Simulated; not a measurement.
# S: a trial structure relaxed

The task: take a trial cell of S to zero force and stress.

Computed with an electronic-structure code (DFT PBE, scalar-relativistic, plane waves, PAW, unless a step's input says otherwise).

### 1 The system as given

Symmetry: P6/mmm, No. 191, hexagonal system. The conventional cell has a = 3.569 Å, b = 3.569 Å, c = 4.852 Å, α = 90.00°, β = 90.00°, γ = 120.00°. Around S (site symmetry -6m2) lie 3 S at 2.06 Å.

As a file:

```cif
data_structure
_symmetry_space_group_name_H-M 'P 1'
_symmetry_Int_Tables_number 1
_cell_length_a 3.5695
_cell_length_b 3.5695
_cell_length_c 4.8523
_cell_angle_alpha 90.000
_cell_angle_beta 90.000
_cell_angle_gamma 120.000
_cell_volume 53.54
loop_
_atom_site_label
_atom_site_type_symbol
_atom_site_fract_x
_atom_site_fract_y
_atom_site_fract_z
_atom_site_occupancy
S1 S 0.33333 0.66667 0.50000 1
S2 S 0.66667 0.33333 0.50000 1
```

A structure generator made this guess: random cell by space group and Wyckoff sites (P6/mmm, No. 191). Its size is a rough estimate.

### 2 A first look at the guess

input.yaml reads:

```yaml
crystal:
  lattice:
    - [3.56949815, 0.0, 0.0]
    - [-1.78474908, 3.09127608, 0.0]
    - [0.0, 0.0, 4.85229552]
  atoms:
    - { symbol: S, position: [0.33333333, 0.66666667, 0.5] }
    - { symbol: S, position: [0.66666667, 0.33333333, 0.5] }
basis:
  ecutwfc: 420
kpoints:
  mp_grid: { grid: [6, 6, 4] }
hamiltonian:
  xc: pbe
scf:
  occupations: { method: gaussian, width: 0.1 }
  lower_state_search: "off"
output:
  forces: true
  stress: true
  eigenvalues: true
```

The run is started by

```
$ dft run input.yaml --threads 1 --pin off --max-ram 2048MiB --backend cpu --events-out ev --progress --plain --runs-dir out
```

Standard output, shortened:

```text
[...]
SCF converged after 6 iterations
Free energy (F): -1801.615318 eV
[...]
E sigma→0 (E₀):  -1801.609125 eV
Entropy (-TS):   -0.012387 eV (-6.193 meV/atom)
Fermi energy:    3.641149 eV
[...]
--- Forces (eV/Å), atoms counted from 1 ---
  atom   1  S     -0.00000000     0.00000000     0.00000000
  atom   2  S      0.00000000    -0.00000000     0.00000000
[...]
--- Stress (GPa, compression-positive) ---
       26.996212       0.000000       0.000000
        0.000000      26.996212       0.000000
        0.000000       0.000000      -0.088618
  P = ⅓ Tr σ = 17.9679 GPa (179.679 kbar)
--- Band table (eV; the first three rows and the last of 21) ---
  k-point 0: bands = ["-14.9196", "-3.3009", "-3.3009", "-2.7299", "-2.3473", "3.2669", "3.2669", "5.9697", "6.2491", "12.0926"]
[...]
```

It took 0.7 s on 1 thread of Arm Neoverse V2, shared host; peak memory 0.26 GiB.

From the probe: pressure 18.0 GPa, largest force 0.00 eV/Å, gap on this mesh none (metal). A cheap, loose relaxation comes first.

### 3 A loose first relaxation

input.yaml, as its differences from that of step 2:

```diff
@@ -21 +21,6 @@
   eigenvalues: true
+relax:
+  adjacent_minimum: "off"
+  f_tol: 0.04
+  max_steps: 70
+  cell: { stress_tol: 0.4 }
```

The run is started by

```
$ dft run input.yaml --threads 1 --pin off --max-ram 2048MiB --backend cpu --events-out ev --progress --plain --runs-dir out
```

Standard output:

```text
Warning: RAYON_NUM_THREADS=1 ignored (pool sized by the plan → 1); use --threads N
Engine: dft, aarch64-unknown-linux-gnu
Pseudopotentials: kind: paw
Pseudopotential: S, paw, valence charge 6, recommended cutoff 420 eV (normal), S.paw
Functional definition: PBE
  parameter kappa = 0.804
  parameter beta = 0.06672455060314922
  exchange = pbe_x(kappa = kappa, mu = beta*pi^2/3)
  correlation = pbe_c(beta = beta)
Crystal: 2 atoms, lattice volume = 53.542 Å³
Basis set: ecut = 420 eV, 1019 PW (Γ), exchange–correlation on 48×48×72 points (8 copies of the dense FFT grid, shifted against one another)
Bands: 10, of which v1, the nominal top of the filled ones, is band 6 counted from 1 (5 counted from 0)
Symmetry: 24 space group operations
Space group: P6/mmm (ITA 191), of the structure as read, at distance tolerance 3.8e-5 Å
k-points: 21 of 144
Non-local potential: S, projectors of the file, l = 0: 2, l = 1: 2, l = 2: 2
PAW form: soft (Blöchl's): semilocal exchange-correlation on the pseudo side does not see the compensation charge
PAW one-centre angular grid: S, 110 points (default); XC on 64 Gauss nodes
Initial density: superposition of atomic densities (neutral atoms: chi_scale 0, normalization atom), corrected by the library's trained network
Initial wavefunctions: pseudopotential atomic-orbital guess
Functional: x = pbe(κ = 0.804, μ = 0.2195149727645171), c = pbe(β = 0.06672455060314922)
SCF iter   1: F=—  HF=-1801.615986 eV  |F-HF|=—  |Δ(HF+E_count)|=         —  Δρ=4.35e-3  dr2=7.56e-3  ethr=1.77e-3  ⟨swp⟩=5.9  Hψ=1654  notcnv=0
preconditioner: auto → LDOS  [insulator: Δε(μ)=0.134 eV  Ē_g=12.219 eV  σ=0.100 eV  W_gap=0.61  n_scr=8 (ndim 8)  ℏωp=17.6 eV  f_vac=0.254  D(μ)=2.15/eV (n_scr^D=22)  ε∞_Penn≈3.1  β→1.0]
SCF iter   2: F=—  HF=-1801.614885 eV  |F-HF|=—  |Δ(HF+E_count)|=   1.10e-3  Δρ=1.79e-3  dr2=1.09e-3  ethr=6.30e-5  ⟨swp⟩=2.6  Hψ=548  notcnv=0  defer=2
SCF iter   3: F=—  HF=-1801.615146 eV  |F-HF|=—  |Δ(HF+E_count)|=   2.61e-4  Δρ=3.73e-4  dr2=5.71e-5  ethr=9.07e-6  ⟨swp⟩=2.6  Hψ=364  notcnv=0  defer=2
SCF iter   4: F=—  HF=-1801.615302 eV  |F-HF|=—  |Δ(HF+E_count)|=   1.56e-4  Δρ=1.21e-4  dr2=9.99e-6  ethr=4.75e-7  ⟨swp⟩=2.4  Hψ=316  notcnv=0  defer=2
SCF iter   5: F=—  HF=-1801.615317 eV  |F-HF|=—  |Δ(HF+E_count)|=   1.43e-5  Δρ=4.28e-5  dr2=9.14e-7  ethr=8.33e-8  ⟨swp⟩=2.3  Hψ=337  notcnv=0  defer=2
SCF iter   6: F=-1801.615318 eV  HF=-1801.615318 eV  |F-HF|=9.25e-8  |Δ(HF+E_count)|=   1.60e-6  Δρ=1.11e-5  dr2=3.63e-8  ethr=8.33e-10  ⟨swp⟩=6.9  Hψ=1174  notcnv=0
SCF 1 converged in 6 iterations: F = -1801.615318 eV  dr2 = 3.63e-8
relax step   1: F+E_penalty+E_count = -1801.61531835 eV  Δ(F+E_penalty+E_count) = +0.000e0 eV  max|allowed force component| = 4.441e-16 eV/Å  Δτ_max = 0.0000 Å  P = +17.968 GPa  Ω = 53.542 Å³  (6 SCF iters, dr2 threshold 1.00e-7 eV, accepted)
Crystal: 2 atoms, lattice volume = 58.863 Å³
Basis set: ecut = 420 eV, 1169 PW (Γ), exchange–correlation on 48×48×72 points (8 copies of the dense FFT grid, shifted against one another)
Initial density: handed on by an earlier stage of this run
Initial wavefunctions: those handed on with the density
iter 1 solved again at ethr=2.49e-4 eV; its pass at ethr=3.10e-3 eV (dr2=2.99e-2 eV) is discarded
SCF iter   1: F=—  HF=-1802.253906 eV  |F-HF|=—  |Δ(HF+E_count)|=         —  Δρ=5.19e-3  dr2=2.99e-2  ethr=2.49e-4  ⟨swp⟩=1.0  Hψ=1849  notcnv=0
preconditioner: auto → LDOS  [insulator: Δε(μ)=0.129 eV  Ē_g=11.593 eV  σ=0.100 eV  W_gap=0.60  n_scr=8 (ndim 8)  ℏωp=16.8 eV  f_vac=0.253  D(μ)=2.01/eV (n_scr^D=20)  ε∞_Penn≈3.1  β→1.0]
SCF iter   2: F=—  HF=-1802.238631 eV  |F-HF|=—  |Δ(HF+E_count)|=   1.53e-2  Δρ=1.71e-3  dr2=1.07e-3  ethr=2.49e-4  ⟨swp⟩=2.0  Hψ=404  notcnv=0
SCF iter   3: F=—  HF=-1802.240355 eV  |F-HF|=—  |Δ(HF+E_count)|=   1.72e-3  Δρ=5.14e-4  dr2=2.43e-4  ethr=8.90e-6  ⟨swp⟩=2.5  Hψ=368  notcnv=0
SCF iter   4: F=—  HF=-1802.240493 eV  |F-HF|=—  |Δ(HF+E_count)|=   1.38e-4  Δρ=1.65e-4  dr2=1.53e-5  ethr=2.03e-6  ⟨swp⟩=2.7  Hψ=332  notcnv=0
SCF iter   5: F=—  HF=-1802.240750 eV  |F-HF|=—  |Δ(HF+E_count)|=   2.57e-4  Δρ=5.20e-5  dr2=1.86e-6  ethr=1.28e-7  ⟨swp⟩=2.3  Hψ=342  notcnv=0
SCF iter   6: F=-1802.240755 eV  HF=-1802.240755 eV  |F-HF|=2.28e-7  |Δ(HF+E_count)|=   4.52e-6  Δρ=1.22e-5  dr2=5.59e-8  ethr=1.67e-9  ⟨swp⟩=3.9  Hψ=1065  notcnv=0
the search or the solves at the SCF's close seem to have found levels that the self-consistency loop had missed (the run counts 3). By its estimate they hold under 1e-12 electrons; where the run keeps them, the occupations were computed again with them
SCF 2 converged in 6 iterations: F = -1802.240755 eV  dr2 = 5.59e-8
relax step   2: F+E_penalty+E_count = -1802.24075482 eV  Δ(F+E_penalty+E_count) = -6.254e-1 eV  max|allowed force component| = 2.591e-16 eV/Å  Δτ_max = 0.0000 Å  P = +7.750 GPa  Ω = 58.863 Å³  energy of the carried Pulay correction = -3.434e-4 eV  (6 SCF iters, dr2 threshold 2.00e-7 eV, accepted)
Crystal: 2 atoms, lattice volume = 63.414 Å³
Basis set: ecut = 420 eV, 1265 PW (Γ), exchange–correlation on 48×48×72 points (8 copies of the dense FFT grid, shifted against one another)
iter 1 solved again at ethr=6.90e-5 eV; its pass at ethr=3.10e-3 eV (dr2=8.28e-3 eV) is discarded
SCF iter   1: F=—  HF=-1802.462430 eV  |F-HF|=—  |Δ(HF+E_count)|=         —  Δρ=2.36e-3  dr2=7.64e-3  ethr=6.90e-5  ⟨swp⟩=1.1  Hψ=1814  notcnv=0
preconditioner: auto → LDOS  [metal: Δε(μ)=0.098 eV  Ē_g=11.149 eV  σ=0.100 eV  W_gap=0.46  n_scr=8 (ndim 8)  ℏωp=16.2 eV  f_vac=0.250  D(μ)=3.58/eV (n_scr^D=34)  β→1.0]
SCF iter   2: F=—  HF=-1802.458629 eV  |F-HF|=—  |Δ(HF+E_count)|=   3.80e-3  Δρ=8.17e-4  dr2=3.34e-4  ethr=6.37e-5  ⟨swp⟩=2.2  Hψ=359  notcnv=0
SCF iter   3: F=—  HF=-1802.459013 eV  |F-HF|=—  |Δ(HF+E_count)|=   3.83e-4  Δρ=2.28e-4  dr2=4.24e-5  ethr=2.78e-6  ⟨swp⟩=2.5  Hψ=331  notcnv=0
SCF iter   4: F=—  HF=-1802.459368 eV  |F-HF|=—  |Δ(HF+E_count)|=   3.55e-4  Δρ=5.54e-5  dr2=1.61e-6  ethr=3.53e-7  ⟨swp⟩=2.6  Hψ=336  notcnv=0
SCF iter   5: F=—  HF=-1802.459372 eV  |F-HF|=—  |Δ(HF+E_count)|=   3.80e-6  Δρ=1.65e-5  dr2=2.62e-7  ethr=1.67e-9  ⟨swp⟩=7.0  Hψ=1179  notcnv=0
SCF iter   6: F=-1802.459372 eV  HF=-1802.459372 eV  |F-HF|=7.27e-8  |Δ(HF+E_count)|=   3.77e-7  Δρ=7.31e-6  dr2=2.86e-8  ethr=1.67e-9  ⟨swp⟩=5.0  Hψ=995  notcnv=0
SCF 3 converged in 6 iterations: F = -1802.459372 eV  dr2 = 2.86e-8
relax step   3: F+E_penalty+E_count = -1802.45937220 eV  Δ(F+E_penalty+E_count) = -2.186e-1 eV  max|allowed force component| = 2.591e-16 eV/Å  Δτ_max = 0.0000 Å  P = +3.518 GPa  Ω = 63.414 Å³  energy of the carried Pulay correction = -6.149e-4 eV  (6 SCF iters, dr2 threshold 2.00e-7 eV, accepted)
Crystal: 2 atoms, lattice volume = 68.993 Å³
Basis set: ecut = 420 eV, 1349 PW (Γ), exchange–correlation on 48×48×72 points (8 copies of the dense FFT grid, shifted against one another)
iter 1 solved again at ethr=1.05e-4 eV; its pass at ethr=3.10e-3 eV (dr2=1.26e-2 eV) is discarded
SCF iter   1: F=—  HF=-1802.532441 eV  |F-HF|=—  |Δ(HF+E_count)|=         —  Δρ=3.02e-3  dr2=1.18e-2  ethr=1.05e-4  ⟨swp⟩=1.6  Hψ=1890  notcnv=0
preconditioner: auto → LDOS  [metal: Δε(μ)=0.018 eV  Ē_g=10.663 eV  σ=0.100 eV  W_gap=0.10  n_scr=8 (ndim 8)  ℏωp=15.5 eV  f_vac=0.253  D(μ)=3.09/eV (n_scr^D=22)  β→1.0]
SCF iter   2: F=—  HF=-1802.526225 eV  |F-HF|=—  |Δ(HF+E_count)|=   6.22e-3  Δρ=1.24e-3  dr2=7.94e-4  ethr=9.86e-5  ⟨swp⟩=2.8  Hψ=391  notcnv=0
SCF iter   3: F=—  HF=-1802.527427 eV  |F-HF|=—  |Δ(HF+E_count)|=   1.20e-3  Δρ=4.28e-4  dr2=2.15e-4  ethr=6.62e-6  ⟨swp⟩=2.7  Hψ=345  notcnv=0
SCF iter   4: F=—  HF=-1802.527585 eV  |F-HF|=—  |Δ(HF+E_count)|=   1.58e-4  Δρ=1.22e-4  dr2=1.10e-5  ethr=1.80e-6  ⟨swp⟩=2.6  Hψ=335  notcnv=0
SCF iter   5: F=—  HF=-1802.527841 eV  |F-HF|=—  |Δ(HF+E_count)|=   2.56e-4  Δρ=2.82e-5  dr2=7.13e-7  ethr=9.13e-8  ⟨swp⟩=2.0  Hψ=338  notcnv=0
SCF iter   6: F=-1802.527844 eV  HF=-1802.527843 eV  |F-HF|=8.53e-8  |Δ(HF+E_count)|=   2.51e-6  Δρ=5.93e-6  dr2=1.77e-8  ethr=1.67e-9  ⟨swp⟩=6.8  Hψ=1096  notcnv=0
SCF 4 converged in 6 iterations: F = -1802.527844 eV  dr2 = 1.77e-8
relax step   4: F+E_penalty+E_count = -1802.52784354 eV  Δ(F+E_penalty+E_count) = -6.847e-2 eV  max|allowed force component| = 5.921e-16 eV/Å  Δτ_max = 0.0000 Å  P = -1.190 GPa  Ω = 68.993 Å³  energy of the carried Pulay correction = -9.269e-4 eV  (6 SCF iters, dr2 threshold 2.00e-7 eV, accepted)
Crystal: 2 atoms, lattice volume = 67.456 Å³
Basis set: ecut = 420 eV, 1325 PW (Γ), exchange–correlation on 48×48×72 points (8 copies of the dense FFT grid, shifted against one another)
iter 1 solved again at ethr=6.79e-6 eV; its pass at ethr=3.10e-3 eV (dr2=8.15e-4 eV) is discarded
SCF iter   1: F=—  HF=-1802.536771 eV  |F-HF|=—  |Δ(HF+E_count)|=         —  Δρ=8.34e-4  dr2=8.16e-4  ethr=6.79e-6  ⟨swp⟩=1.7  Hψ=1696  notcnv=0
preconditioner: auto → LDOS  [metal: Δε(μ)=0.016 eV  Ē_g=10.829 eV  σ=0.100 eV  W_gap=0.09  n_scr=8 (ndim 8)  ℏωp=15.7 eV  f_vac=0.234  D(μ)=2.87/eV (n_scr^D=22)  β→1.0]
SCF iter   2: F=—  HF=-1802.536325 eV  |F-HF|=—  |Δ(HF+E_count)|=   4.46e-4  Δρ=3.68e-4  dr2=6.19e-5  ethr=6.79e-6  ⟨swp⟩=2.8  Hψ=342  notcnv=0
SCF iter   3: F=—  HF=-1802.536708 eV  |F-HF|=—  |Δ(HF+E_count)|=   3.82e-4  Δρ=1.28e-4  dr2=1.77e-5  ethr=5.16e-7  ⟨swp⟩=2.7  Hψ=339  notcnv=0
SCF iter   4: F=—  HF=-1802.536723 eV  |F-HF|=—  |Δ(HF+E_count)|=   1.57e-5  Δρ=2.89e-5  dr2=5.99e-7  ethr=1.48e-7  ⟨swp⟩=2.3  Hψ=334  notcnv=0
SCF iter   5: F=-1802.536726 eV  HF=-1802.536725 eV  |F-HF|=1.20e-7  |Δ(HF+E_count)|=   2.06e-6  Δρ=6.33e-6  dr2=3.16e-8  ethr=1.67e-9  ⟨swp⟩=6.0  Hψ=1083  notcnv=0
SCF 5 converged in 5 iterations: F = -1802.536726 eV  dr2 = 3.16e-8
relax step   5: F+E_penalty+E_count = -1802.53672557 eV  Δ(F+E_penalty+E_count) = -8.882e-3 eV  max|allowed force component| = 5.921e-16 eV/Å  Δτ_max = 0.0000 Å  P = -0.021 GPa  Ω = 67.456 Å³  energy of the carried Pulay correction = -8.446e-4 eV  (5 SCF iters, dr2 threshold 2.00e-7 eV, accepted)
Basis set: ecut = 420 eV, 1325 PW (Γ), exchange–correlation on 54×54×72 points (8 copies of the dense FFT grid, shifted against one another)
Initial wavefunctions: pseudopotential atomic-orbital guess (no wavefunctions were taken with the density)
iter 1 solved again at ethr=1.08e-7 eV; its pass at ethr=3.10e-3 eV (dr2=1.30e-5 eV) is discarded
SCF iter   1: F=—  HF=-1802.539921 eV  |F-HF|=—  |Δ(HF+E_count)|=         —  Δρ=1.98e-4  dr2=2.73e-6  ethr=1.08e-7  ⟨swp⟩=3.0  Hψ=2187  notcnv=0
preconditioner: auto → LDOS  [metal: Δε(μ)=0.017 eV  Ē_g=10.819 eV  σ=0.100 eV  W_gap=0.09  n_scr=8 (ndim 8)  ℏωp=15.7 eV  f_vac=0.242  D(μ)=2.86/eV (n_scr^D=22)  β→1.0]
SCF iter   2: F=—  HF=-1802.539950 eV  |F-HF|=—  |Δ(HF+E_count)|=   2.86e-5  Δρ=1.08e-5  dr2=2.41e-8  ethr=2.28e-8  ⟨swp⟩=2.0  Hψ=344  notcnv=0
SCF iter   3: F=—  HF=-1802.539949 eV  |F-HF|=—  |Δ(HF+E_count)|=   9.05e-7  Δρ=1.51e-6  dr2=1.25e-9  ethr=1.07e-11  ⟨swp⟩=7.0  Hψ=1147  notcnv=0
SCF iter   4: F=-1802.539949 eV  HF=-1802.539949 eV  |F-HF|=3.77e-10  |Δ(HF+E_count)|=   1.75e-9  Δρ=4.31e-7  dr2=1.24e-10  ethr=1.05e-11  ⟨swp⟩=2.5  Hψ=784  notcnv=0
SCF 6 converged in 4 iterations: F = -1802.539949 eV  dr2 = 1.24e-10
relax step   6: F+E_penalty+E_count = -1802.53994905 eV  Δ(F+E_penalty+E_count) = -3.223e-3 eV  max|allowed force component| = 4.441e-16 eV/Å  Δτ_max = 0.0000 Å  P = +0.046 GPa  Ω = 67.456 Å³  stress off target by 7.53e-2 GPa  SCF on the basis re-selected at this cell (its energy is not comparable with the rows above)  (4 SCF iters)
basis re-selected at this cell: Δ(F+E_penalty+E_count) = -3.223e-3 eV, ΔP = +0.067 GPa vs the last step (what re-selecting the basis moved, of the pressure what is left beyond the Pulay correction that the steps carried, after the strain that the cell walked since its last selection, with what the two solves' SCF thresholds leave and, on support functions, any second-order correction that the steps lacked; it is no measure of the basis error at this ecutwfc). The dense FFT grid was sized anew with the basis: this SCF ran on 27×27×36 points, the steps before it on 24×24×36, so part of this shift can come from that change (see relax.cell in the input reference). This SCF's stress stands 7.53e-2 GPa from its target on what of the cell is left free (relax.cell.stress_tol is 4.00e-1 GPa) and its largest allowed force component is 4.44e-16 eV/Å (relax.f_tol is 4.00e-2 eV/Å): within both
SCF converged after 4 iterations
Free energy (F): -1802.539949 eV
Harris-Foulkes:  -1802.539949 eV  (|F-HF|=3.77e-10)
Internal energy: -1802.525641 eV  (E = F + TS)
E sigma→0 (E₀):  -1802.532795 eV
Entropy (-TS):   -0.014308 eV (-7.154 meV/atom)
Fermi energy:    1.545810 eV
--- Per-component energies (eV) ---
  E_band       = -61.617226
  E_kinetic    = 207.817089
  E_local      = -471.395442  (includes V_loc(G=0)·N_el)
  E_nonlocal   = 58.858247
  E_hartree    = 161.884912
  E_xc         = -191.280181
  E_vxc        = -170.852885  (∫ρ·V_xc dr)
  E_paw        = -1200.288634  (= ΣΔE_a)
  E_vpaw       = -9.814104  (= ΣTr[D̂ρ^β])
  E_aug_tail   = 0.000003  (compensation charges beyond the density's cutoff)
  E_ewald      = -368.121635
  E_smearing   = -0.014308  (= −TS)
  E_closure    = -0.000000  (closes the sum)
  Σ components = -1802.539949   (vs F -1802.539949, Δ=0.00e0)
--- Forces (eV/Å), atoms counted from 1 ---
  atom   1  S     -0.00000000     0.00000000     0.00000000
  atom   2  S      0.00000000    -0.00000000     0.00000000
  max |Σ_I F_I| component: 0.00e0 eV/Å
--- Stress (GPa, compression-positive) ---
        0.075322      -0.000000       0.000000
       -0.000000       0.075322       0.000000
        0.000000       0.000000      -0.012754
  P = ⅓ Tr σ = 0.0460 GPa (0.460 kbar)
--- Band table (eV; the first three rows and the last of 21) ---
  k-point 0: bands = ["-14.4334", "-7.1019", "-3.8775", "-3.8775", "-2.5706", "1.4481", "1.4481", "2.6202", "5.2419", "9.5313"]
  k-point 1: bands = ["-14.4245", "-7.0956", "-3.8723", "-3.8723", "-2.7757", "1.4591", "1.4591", "2.5561", "6.2884", "9.6303"]
  k-point 2: bands = ["-14.4156", "-7.0893", "-3.8670", "-3.8670", "-2.9620", "1.4702", "1.4702", "2.4933", "8.3168", "9.4397"]
  k-point 20: bands = ["-12.0211", "-12.0211", "-5.5275", "-0.7589", "-0.7589", "1.1853", "1.1853", "6.5855", "6.6161", "6.7211"]
--- Relaxed structure (5 steps of the walk, 5 accepted, 1 SCFs on fresh bases) ---
  F+E_penalty+E_count = -1802.53994905 eV   max|allowed force component| = 4.441e-16 eV/Å   (the final SCF, on the basis selected at the relaxed cell)
  cell:  # Å, volume = 67.4564 Å³
    - [4.019797860600983, 3.2509212465909866e-9, 0.0]
    - [-2.0098989331158714, 3.4812470637333273, 0.0]
    - [0.0, 0.0, 4.820410101467294]
  atoms:
    - { symbol: S, position: [0.3333333333333332, 0.6666666666666667, 0.5] }
    - { symbol: S, position: [0.6666666666666665, 0.33333333333333337, 0.5] }
```

Run time: 4.5 s. Hardware: 1 thread of Arm Neoverse V2, shared host; peak memory 0.29 GiB.

Relaxation path:

```
step  E - E(step 1) (eV/cell)  largest force component (eV/Å)  pressure (GPa)  volume (Å³)
   1                   0.0000                          0.0000           17.97        53.54
   2                  -0.6254                          0.0000            7.75        58.86
   3                  -0.8441                          0.0000            3.52        63.41
   4                  -0.9125                          0.0000           -1.19        68.99
   5                  -0.9214                          0.0000           -0.02        67.46
   6                  -0.9246                          0.0000            0.05        67.46
```

Step 1 is the start. Step 6 repeats the geometry before it on a plane-wave basis chosen anew for that cell, so its energy need not be comparable with the rows above.

|  | before | after | change |
| --- | --- | --- | --- |
| a (Å) | 3.569 | 4.020 | +12.6 % |
| b (Å) | 3.569 | 4.020 | +12.6 % |
| c (Å) | 4.852 | 4.820 | -0.7 % |
| volume (Å³/atom) | 26.77 | 33.73 | +26.0 % |
| shortest distance (Å) | 2.061 | 2.321 | +12.6 % |
| space group (0.01 Å) | P6/mmm | P6/mmm | same |

The end holds layers, chains or molecules that no bond joins, and this functional has no dispersion term, so the space between them comes out too large.

Forces and stress were held to the start's 24 operations: a distortion of lower symmetry was not tested.

(Continued in part 2 of 3.)
